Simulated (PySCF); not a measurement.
# C2H6BPSi: core binding energies at several levels of theory, part 3 of 4

PySCF 2.14.0. Atoms count from 0. The steps go on from the part before.

**6. X-ray photoelectron lines: HF, X2C**

Job settings and geometry (Å):

```
{"job": {"kind": "xps", "xc": "HF"}, "charge": 0, "multiplicity": 1}
C      3.307774    -0.397064    -0.006626
C      2.186710    -0.011116    -0.295850
B      0.782628     0.432671    -0.631755
P     -0.432527     0.965037     0.692641
Si    -2.309538    -0.115225     0.087074
H      4.298164    -0.735873     0.238318
H      0.436959     0.557671    -1.783274
H     -0.015281     0.246774     1.846611
H     -2.137721    -1.591531    -0.063110
H     -3.356264     0.145765     1.118838
H     -2.722359     0.477075    -1.218579
```

Level: delta-SCF UKS HF, pcX-2 on the ionised atom, pcseg-1 elsewhere, spin-free X2C.

The program printed:

```text
ground state, core basis on atom 0 (C), 139 functions
  cycle   1  E = -734.73229980  |g| = 3.74e-01
  cycle   2  E = -734.79539503  |g| = 1.11e-01
  cycle   3  E = -734.80112795  |g| = 4.59e-02
  cycle   4  E = -734.80194479  |g| = 1.72e-02
  cycle   5  E = -734.80205926  |g| = 5.10e-03
  cycle   6  E = -734.80208612  |g| = 2.26e-03
  cycle   7  E = -734.80209410  |g| = 9.74e-04
  cycle   8  E = -734.80209586  |g| = 4.60e-04
  E(ground) = -734.80209586 Eh
hole in C 1s of atom 0
  cycle   1  E = -723.54176462  |g| = 1.49e+00
  cycle   2  E = -723.76588701  |g| = 9.91e-01
  cycle   3  E = -724.10092985  |g| = 2.00e-01
  cycle   4  E = -724.11933662  |g| = 5.76e-02
  cycle   5  E = -724.12196682  |g| = 2.84e-02
  cycle   6  E = -724.12420076  |g| = 2.55e-02
  cycle   7  E = -724.12705491  |g| = 2.33e-02
  cycle   8  E = -724.13327118  |g| = 1.59e-02
  cycle   9  E = -724.13453856  |g| = 3.36e-03
  cycle  10  E = -724.13452659  |g| = 3.39e-03
  cycle  11  E = -724.13458612  |g| = 2.00e-03
  cycle  12  E = -724.13459879  |g| = 2.05e-03
  cycle  13  E = -724.13463667  |g| = 1.23e-03
  cycle  14  E = -724.13465226  |g| = 9.86e-04
  cycle  15  E = -724.13466374  |g| = 7.83e-04
  cycle  16  E = -724.13466590  |g| = 4.87e-04
  E(ion) = -724.13466590 Eh   <S^2> = 1.2550   hole on atom = 1.000   binding energy = 290.276 eV
ground state, core basis on atom 1 (C), 139 functions
  cycle   1  E = -734.80275001  |g| = 2.61e-02
  cycle   2  E = -734.80280755  |g| = 7.92e-03
  cycle   3  E = -734.80281838  |g| = 5.40e-03
  cycle   4  E = -734.80282537  |g| = 4.01e-04
  E(ground) = -734.80282537 Eh
hole in C 1s of atom 1
  cycle   1  E = -723.56746797  |g| = 1.49e+00
  cycle   2  E = -723.78924781  |g| = 9.67e-01
  cycle   3  E = -724.10560865  |g| = 2.28e-01
  cycle   4  E = -724.12791500  |g| = 5.23e-02
  cycle   5  E = -724.13021414  |g| = 2.69e-02
  cycle   6  E = -724.13235818  |g| = 2.52e-02
  cycle   7  E = -724.13584574  |g| = 2.33e-02
  cycle   8  E = -724.14355740  |g| = 1.59e-02
  cycle   9  E = -724.14370512  |g| = 5.90e-03
  cycle  10  E = -724.14388526  |g| = 3.53e-03
  cycle  11  E = -724.14388354  |g| = 3.04e-03
  cycle  12  E = -724.14391463  |g| = 3.02e-03
  cycle  13  E = -724.14395266  |g| = 1.26e-03
  cycle  14  E = -724.14396524  |g| = 4.84e-04
  E(ion) = -724.14396524 Eh   <S^2> = 1.2758   hole on atom = 1.000   binding energy = 290.042 eV
ground state, core basis on atom 2 (B), 139 functions
  cycle   1  E = -734.79170458  |g| = 2.41e-02
  cycle   2  E = -734.79179032  |g| = 4.57e-03
  cycle   3  E = -734.79179705  |g| = 2.30e-03
  cycle   4  E = -734.79179844  |g| = 5.97e-04
  cycle   5  E = -734.79179860  |g| = 3.09e-04
  E(ground) = -734.79179860 Eh
hole in B 1s of atom 2
  cycle   1  E = -727.15281791  |g| = 1.15e+00
  cycle   2  E = -727.28930205  |g| = 7.54e-01
  cycle   3  E = -727.55605121  |g| = 2.07e-01
  cycle   4  E = -727.57926171  |g| = 4.94e-02
  cycle   5  E = -727.58105733  |g| = 2.01e-02
  cycle   6  E = -727.58197374  |g| = 1.42e-02
  cycle   7  E = -727.58299343  |g| = 1.24e-02
  cycle   8  E = -727.58383939  |g| = 1.26e-02
  cycle   9  E = -727.58344839  |g| = 1.23e-02
  cycle  10  E = -727.58071650  |g| = 1.34e-02
[... 30 cycles left out ...]
  cycle  41  E = -727.58001147  |g| = 1.94e-03
  cycle  42  E = -727.58003233  |g| = 1.59e-03
  cycle  43  E = -727.58006426  |g| = 1.19e-03
  cycle  44  E = -727.58010922  |g| = 1.31e-03
  cycle  45  E = -727.57997069  |g| = 1.43e-03
  cycle  46  E = -727.57997747  |g| = 1.25e-03
  cycle  47  E = -727.57997277  |g| = 1.23e-03
  cycle  48  E = -727.57995312  |g| = 1.07e-03
  cycle  49  E = -727.57992608  |g| = 1.03e-03
  cycle  50  E = -727.57994506  |g| = 9.67e-04
hole again with damping 0.5
  cycle   1  E = -727.15281791  |g| = 1.15e+00
  cycle   2  E = -727.28930205  |g| = 7.54e-01
  cycle   3  E = -727.57663012  |g| = 7.89e-02
  cycle   4  E = -727.57927678  |g| = 4.03e-02
  cycle   5  E = -727.58020009  |g| = 2.80e-02
  cycle   6  E = -727.58132287  |g| = 1.74e-02
  cycle   7  E = -727.58215612  |g| = 1.40e-02
  cycle   8  E = -727.58307421  |g| = 1.25e-02
  cycle   9  E = -727.58372521  |g| = 1.25e-02
  cycle  10  E = -727.58377299  |g| = 1.26e-02
[... 60 cycles left out ...]
  cycle  71  E = -727.58012328  |g| = 3.67e-03
  cycle  72  E = -727.57980258  |g| = 2.05e-03
  cycle  73  E = -727.58010885  |g| = 4.58e-03
  cycle  74  E = -727.58016594  |g| = 6.85e-03
  cycle  75  E = -727.58016260  |g| = 7.08e-03
  cycle  76  E = -727.58015060  |g| = 6.69e-03
  cycle  77  E = -727.58016709  |g| = 7.25e-03
  cycle  78  E = -727.58016424  |g| = 2.20e-02
  cycle  79  E = -727.58007046  |g| = 4.37e-03
  cycle  80  E = -727.58009996  |g| = 5.54e-03
hole again, all orbitals by overlap
  cycle   1  E = -727.15281791  |g| = 1.15e+00
  cycle   2  E = -727.28930205  |g| = 7.54e-01
  cycle   3  E = -727.57663012  |g| = 7.89e-02
  cycle   4  E = -727.57927678  |g| = 4.03e-02
  cycle   5  E = -727.58020009  |g| = 2.80e-02
  cycle   6  E = -727.58132287  |g| = 1.74e-02
  cycle   7  E = -727.58215612  |g| = 1.40e-02
  cycle   8  E = -727.58307421  |g| = 1.25e-02
  cycle   9  E = -727.58372521  |g| = 1.25e-02
  cycle  10  E = -727.58377299  |g| = 1.26e-02
[... 60 cycles left out ...]
  cycle  71  E = -727.58012328  |g| = 3.67e-03
  cycle  72  E = -727.57980258  |g| = 2.05e-03
  cycle  73  E = -727.58010885  |g| = 4.58e-03
  cycle  74  E = -727.58016594  |g| = 6.85e-03
  cycle  75  E = -727.58016260  |g| = 7.08e-03
  cycle  76  E = -727.58015060  |g| = 6.69e-03
  cycle  77  E = -727.58016709  |g| = 7.25e-03
  cycle  78  E = -727.58016424  |g| = 2.20e-02
  cycle  79  E = -727.58007046  |g| = 4.37e-03
  cycle  80  E = -727.58009996  |g| = 5.54e-03
  E(ion) = -727.58009996 Eh   <S^2> = 1.0875   hole on atom = 1.000   binding energy = 196.240 eV
ground state, core basis on atom 3 (P), 150 functions
  cycle   1  E = -734.89432773  |g| = 8.32e-02
  cycle   2  E = -734.89448930  |g| = 6.54e-03
  cycle   3  E = -734.89449780  |g| = 1.84e-03
  cycle   4  E = -734.89449911  |g| = 8.36e-04
  cycle   5  E = -734.89449951  |g| = 4.19e-04
  E(ground) = -734.89449951 Eh
hole in P 1s of atom 3
  cycle   1  E = -654.74656352  |g| = 4.68e+00
  cycle   2  E = -655.73935352  |g| = 1.09e+00
  cycle   3  E = -655.87431941  |g| = 1.16e-01
  cycle   4  E = -655.87851248  |g| = 2.98e-02
  cycle   5  E = -655.87892417  |g| = 1.02e-02
  cycle   6  E = -655.87899137  |g| = 3.45e-03
  cycle   7  E = -655.87900937  |g| = 1.67e-03
  cycle   8  E = -655.87901715  |g| = 8.50e-04
  cycle   9  E = -655.87901963  |g| = 3.72e-04
  E(ion) = -655.87901963 Eh   <S^2> = 0.7545   hole on atom = 1.000   binding energy = 2150.121 eV
hole in P 2p of atom 3
  cycle   1  E = -729.52711593  |g| = 1.35e+00
  cycle   2  E = -729.86039518  |g| = 4.89e-01
  cycle   3  E = -729.91331152  |g| = 3.64e-02
  cycle   4  E = -729.91402843  |g| = 2.36e-02
  cycle   5  E = -729.91435937  |g| = 7.96e-03
  cycle   6  E = -729.91445476  |g| = 4.50e-03
  cycle   7  E = -729.91451403  |g| = 3.12e-03
  cycle   8  E = -729.91451859  |g| = 2.16e-03
  cycle   9  E = -729.91451674  |g| = 5.98e-04
  cycle  10  E = -729.91451748  |g| = 2.75e-04
  E(ion) = -729.91451748 Eh   <S^2> = 0.7634   hole on atom = 1.002   binding energy = 135.512 eV
  2p3/2 = 135.222 eV   2p1/2 = 136.073 eV
ground state, core basis on atom 4 (Si), 150 functions
  cycle   1  E = -734.86481837  |g| = 7.18e-02
  cycle   2  E = -734.86498207  |g| = 6.30e-03
  cycle   3  E = -734.86499204  |g| = 1.58e-03
  cycle   4  E = -734.86499338  |g| = 6.53e-04
  cycle   5  E = -734.86499370  |g| = 2.59e-04
  E(ground) = -734.86499370 Eh
hole in Si 1s of atom 4
  cycle   1  E = -665.90636066  |g| = 4.32e+00
  cycle   2  E = -666.85280196  |g| = 1.02e+00
  cycle   3  E = -666.96578622  |g| = 9.32e-02
  cycle   4  E = -666.96903547  |g| = 1.99e-02
  cycle   5  E = -666.96932603  |g| = 6.32e-03
  cycle   6  E = -666.96939258  |g| = 3.79e-03
  cycle   7  E = -666.96941309  |g| = 2.08e-03
  cycle   8  E = -666.96942582  |g| = 9.23e-04
  cycle   9  E = -666.96942914  |g| = 3.84e-04
  E(ion) = -666.96942914 Eh   <S^2> = 0.7555   hole on atom = 1.000   binding energy = 1847.532 eV
hole in Si 2p of atom 4
  cycle   1  E = -730.61848398  |g| = 1.20e+00
  cycle   2  E = -730.91043373  |g| = 4.14e-01
  cycle   3  E = -730.94802050  |g| = 3.25e-02
  cycle   4  E = -730.94894181  |g| = 1.33e-02
  cycle   5  E = -730.94918264  |g| = 6.69e-03
  cycle   6  E = -730.94930788  |g| = 3.58e-03
  cycle   7  E = -730.94933775  |g| = 2.27e-03
  cycle   8  E = -730.94935452  |g| = 1.02e-03
  cycle   9  E = -730.94935899  |g| = 4.51e-04
  E(ion) = -730.94935899 Eh   <S^2> = 0.7665   hole on atom = 1.002   binding energy = 106.550 eV
  2p3/2 = 106.343 eV   2p1/2 = 106.937 eV
```

Wall time 76 s (1 thread of Intel Xeon Platinum 8259CL at 2.50GHz, shared host); peak memory 0.61 GiB.

**What went wrong.** The run did not converge. Numbers from the part that failed are no properties of the molecule.

**7. Core-electron binding energies: SCAN, X2C**

The job, as its differences from that of step 6:

```diff
@@ -1,2 +1,2 @@
-{"job": {"kind": "xps", "xc": "HF"}, "charge": 0, "multiplicity": 1}
+{"job": {"kind": "xps", "basis": "pcX-1"}, "charge": 0, "multiplicity": 1}
 C      3.307774    -0.397064    -0.006626
```

Level: delta-SCF UKS SCAN, pcX-1 on the ionised atom, pcseg-1 elsewhere, spin-free X2C.

The program printed:

```text
ground state, core basis on atom 0 (C), 118 functions
  cycle   1  E = -736.63741089  |g| = 3.83e-01
  cycle   2  E = -736.58266131  |g| = 5.62e-01
  cycle   3  E = -736.66306632  |g| = 2.61e-01
  cycle   4  E = -736.68184931  |g| = 3.51e-02
  cycle   5  E = -736.68219155  |g| = 1.52e-02
  cycle   6  E = -736.68228198  |g| = 4.39e-03
  cycle   7  E = -736.68228751  |g| = 1.64e-03
  cycle   8  E = -736.68228443  |g| = 3.62e-04
  E(ground) = -736.73912049 Eh
hole in C 1s of atom 0
  cycle   1  E = -725.42109238  |g| = 1.50e+00
  cycle   2  E = -722.45454770  |g| = 2.42e+00
  cycle   3  E = -725.61708054  |g| = 7.04e-01
  cycle   4  E = -725.64453819  |g| = 7.05e-01
  cycle   5  E = -725.96262363  |g| = 2.49e-01
  cycle   6  E = -726.00491742  |g| = 8.21e-02
  cycle   7  E = -726.01013725  |g| = 3.64e-02
  cycle   8  E = -726.01088738  |g| = 1.66e-02
  cycle   9  E = -726.01118577  |g| = 7.47e-03
  cycle  10  E = -726.01134205  |g| = 4.41e-03
  cycle  11  E = -726.01139931  |g| = 2.41e-03
  cycle  12  E = -726.01141297  |g| = 8.90e-04
  cycle  13  E = -726.01141560  |g| = 5.28e-04
  cycle  14  E = -726.01141558  |g| = 2.29e-04
  E(ion) = -726.06781925 Eh   <S^2> = 0.8662   hole on atom = 1.000   binding energy = 290.381 eV
ground state, core basis on atom 1 (C), 118 functions
  cycle   1  E = -736.68114562  |g| = 6.22e-02
  cycle   2  E = -736.67387008  |g| = 1.73e-01
  cycle   3  E = -736.68202335  |g| = 1.34e-02
  cycle   4  E = -736.68207680  |g| = 5.05e-03
  cycle   5  E = -736.68208593  |g| = 1.18e-03
  cycle   6  E = -736.68208385  |g| = 4.31e-04
  E(ground) = -736.73913012 Eh
hole in C 1s of atom 1
  cycle   1  E = -725.43857848  |g| = 1.50e+00
  cycle   2  E = -720.43413562  |g| = 2.64e+00
  cycle   3  E = -725.16900687  |g| = 9.58e-01
  cycle   4  E = -725.81536163  |g| = 6.20e-01
  cycle   5  E = -725.94062552  |g| = 3.66e-01
  cycle   6  E = -726.00530493  |g| = 8.97e-02
  cycle   7  E = -726.00967792  |g| = 4.11e-02
  cycle   8  E = -726.01126741  |g| = 1.84e-02
  cycle   9  E = -726.01177070  |g| = 8.48e-03
  cycle  10  E = -726.01199530  |g| = 6.56e-03
  cycle  11  E = -726.01217764  |g| = 3.42e-03
  cycle  12  E = -726.01220856  |g| = 1.79e-03
  cycle  13  E = -726.01221573  |g| = 9.54e-04
  cycle  14  E = -726.01221763  |g| = 4.83e-04
  E(ion) = -726.06830025 Eh   <S^2> = 0.8752   hole on atom = 1.000   binding energy = 290.368 eV
ground state, core basis on atom 2 (B), 118 functions
  cycle   1  E = -736.67765439  |g| = 4.13e-02
  cycle   2  E = -736.67498306  |g| = 1.04e-01
  cycle   3  E = -736.67797429  |g| = 1.41e-02
  cycle   4  E = -736.67802340  |g| = 6.72e-03
  cycle   5  E = -736.67803845  |g| = 1.36e-03
  cycle   6  E = -736.67804084  |g| = 2.92e-04
  E(ground) = -736.73596141 Eh
hole in B 1s of atom 2
  cycle   1  E = -729.04785054  |g| = 1.17e+00
  cycle   2  E = -727.36337972  |g| = 1.92e+00
  cycle   3  E = -729.25571428  |g| = 5.76e-01
  cycle   4  E = -729.35946427  |g| = 4.59e-01
  cycle   5  E = -729.46950362  |g| = 1.53e-01
  cycle   6  E = -729.47839695  |g| = 9.37e-02
  cycle   7  E = -729.48427987  |g| = 5.11e-02
  cycle   8  E = -729.48678788  |g| = 1.59e-02
  cycle   9  E = -729.48710873  |g| = 9.42e-03
  cycle  10  E = -729.48731064  |g| = 6.60e-03
  cycle  11  E = -729.48742117  |g| = 5.40e-03
  cycle  12  E = -729.48749949  |g| = 3.50e-03
  cycle  13  E = -729.48754123  |g| = 1.64e-03
  cycle  14  E = -729.48755736  |g| = 9.02e-04
  cycle  15  E = -729.48755950  |g| = 4.47e-04
  E(ion) = -729.54708553 Eh   <S^2> = 0.9724   hole on atom = 1.000   binding energy = 195.619 eV
ground state, core basis on atom 3 (P), 130 functions
  cycle   1  E = -736.79491771  |g| = 2.12e-01
  cycle   2  E = -736.79446591  |g| = 4.89e-02
  cycle   3  E = -736.79322125  |g| = 7.76e-02
  cycle   4  E = -736.79534617  |g| = 7.83e-03
  cycle   5  E = -736.79535553  |g| = 5.66e-03
  cycle   6  E = -736.79536411  |g| = 2.41e-03
  cycle   7  E = -736.79536689  |g| = 2.09e-04
  E(ground) = -736.82137571 Eh
hole in P 1s of atom 3
  cycle   1  E = -656.63878965  |g| = 4.72e+00
  cycle   2  E = -656.60810343  |g| = 2.21e+00
  cycle   3  E = -656.06278223  |g| = 1.54e+00
  cycle   4  E = -657.65369533  |g| = 4.49e-01
  cycle   5  E = -657.61228941  |g| = 5.75e-01
  cycle   6  E = -657.79380506  |g| = 1.23e-01
  cycle   7  E = -657.80299734  |g| = 3.41e-02
  cycle   8  E = -657.80371288  |g| = 8.30e-03
  cycle   9  E = -657.80374048  |g| = 4.85e-03
  cycle  10  E = -657.80375569  |g| = 1.12e-03
  cycle  11  E = -657.80375546  |g| = 4.14e-04
  E(ion) = -657.83111453 Eh   <S^2> = 0.7519   hole on atom = 1.000   binding energy = 2149.434 eV
hole in P 2p of atom 3
  cycle   1  E = -731.37201331  |g| = 1.38e+00
  cycle   2  E = -731.04521581  |g| = 1.31e+00
  cycle   3  E = -731.55249919  |g| = 5.88e-01
  cycle   4  E = -731.71039024  |g| = 3.39e-01
  cycle   5  E = -731.76796872  |g| = 1.12e-01
  cycle   6  E = -731.77530256  |g| = 2.30e-02
  cycle   7  E = -731.77558981  |g| = 9.53e-03
  cycle   8  E = -731.77564932  |g| = 2.77e-03
  cycle   9  E = -731.77565417  |g| = 9.80e-04
  cycle  10  E = -731.77565506  |g| = 4.25e-04
  E(ion) = -731.81323041 Eh   <S^2> = 0.7541   hole on atom = 1.002   binding energy = 136.279 eV
  2p3/2 = 136.037 eV   2p1/2 = 136.922 eV
ground state, core basis on atom 4 (Si), 130 functions
  cycle   1  E = -736.77577925  |g| = 1.87e-01
  cycle   2  E = -736.77409514  |g| = 8.59e-02
  cycle   3  E = -736.77306870  |g| = 9.88e-02
  cycle   4  E = -736.77651786  |g| = 3.55e-02
  cycle   5  E = -736.77685072  |g| = 9.13e-03
  cycle   6  E = -736.77687441  |g| = 1.94e-03
  cycle   7  E = -736.77687420  |g| = 2.47e-04
  E(ground) = -736.79084100 Eh
hole in Si 1s of atom 4
  cycle   1  E = -667.83374607  |g| = 4.35e+00
  cycle   2  E = -665.55746175  |g| = 2.65e+00
  cycle   3  E = -651.31443483  |g| = 3.50e+00
  cycle   4  E = -668.74505964  |g| = 4.62e-01
  cycle   5  E = -668.78507609  |g| = 3.95e-01
  cycle   6  E = -668.87024892  |g| = 2.30e-01
  cycle   7  E = -668.89473740  |g| = 1.05e-01
  cycle   8  E = -668.90130857  |g| = 2.49e-02
  cycle   9  E = -668.90174849  |g| = 6.61e-03
  cycle  10  E = -668.90177753  |g| = 1.66e-03
  cycle  11  E = -668.90177684  |g| = 7.53e-04
  cycle  12  E = -668.90177724  |g| = 2.10e-04
  E(ion) = -668.92462124 Eh   <S^2> = 0.7525   hole on atom = 1.000   binding energy = 1846.734 eV
hole in Si 2p of atom 4
  cycle   1  E = -732.48949206  |g| = 1.23e+00
  cycle   2  E = -731.52239499  |g| = 1.51e+00
  cycle   3  E = -732.55441292  |g| = 5.73e-01
  cycle   4  E = -732.77271838  |g| = 2.78e-01
  cycle   5  E = -732.76973881  |g| = 2.93e-01
  cycle   6  E = -732.82051010  |g| = 4.91e-02
  cycle   7  E = -732.82201397  |g| = 1.56e-02
  cycle   8  E = -732.82220916  |g| = 3.06e-03
  cycle   9  E = -732.82221558  |g| = 7.33e-04
  cycle  10  E = -732.82221641  |g| = 3.97e-04
  E(ion) = -732.84824466 Eh   <S^2> = 0.7531   hole on atom = 1.002   binding energy = 107.284 eV
  2p3/2 = 107.053 eV   2p1/2 = 107.674 eV
```

Run time: 36 s. Hardware: 1 thread of Intel Xeon Platinum 8259CL at 2.50GHz, shared host; peak memory 0.49 GiB.

Binding energies by hole, beside the orbital energy of the ground state; the difference holds orbital relaxation and, for a density functional, its self-interaction error:

```tsv
hole	stands for	environment	ΔSCF (eV; 2p as the shell's mean)	−ε (eV)	⟨S²⟩
C1s on C0	C0	terminal alkyne carbon	290.38 (doubtful)	274.1	0.866
C1s on C1	C1	alkyne carbon	290.37 (doubtful)	273.6	0.875
B1s on B2	B2	boron bonded to C, P, H	195.62 (doubtful)	180.7	0.972
P1s on P3	P3	phosphorus bonded to B, Si, H	2149.43	2092.7	0.752
P2p on P3	P3	phosphorus bonded to B, Si, H	136.33	125.8	0.754
Si1s on Si4	Si4	silicon bonded to P, 3 H	1846.73	1793.8	0.753
Si2p on Si4	Si4	silicon bonded to P, 3 H	107.26	96.7	0.753
```

Doubtful: the ion did not converge, its hole moved, or its ⟨S²⟩ is well above 0.75.

With the spin-orbit splitting: P3 2p3/2 136.04, 2p1/2 136.92 eV; Si4 2p3/2 107.05, 2p1/2 107.67 eV. The table gives each 2p level as the mean over the whole 2p shell (two parts 2p3/2, one part 2p1/2), which differs a little from the single hole in the log.

(Continued in part 4 of 4.)
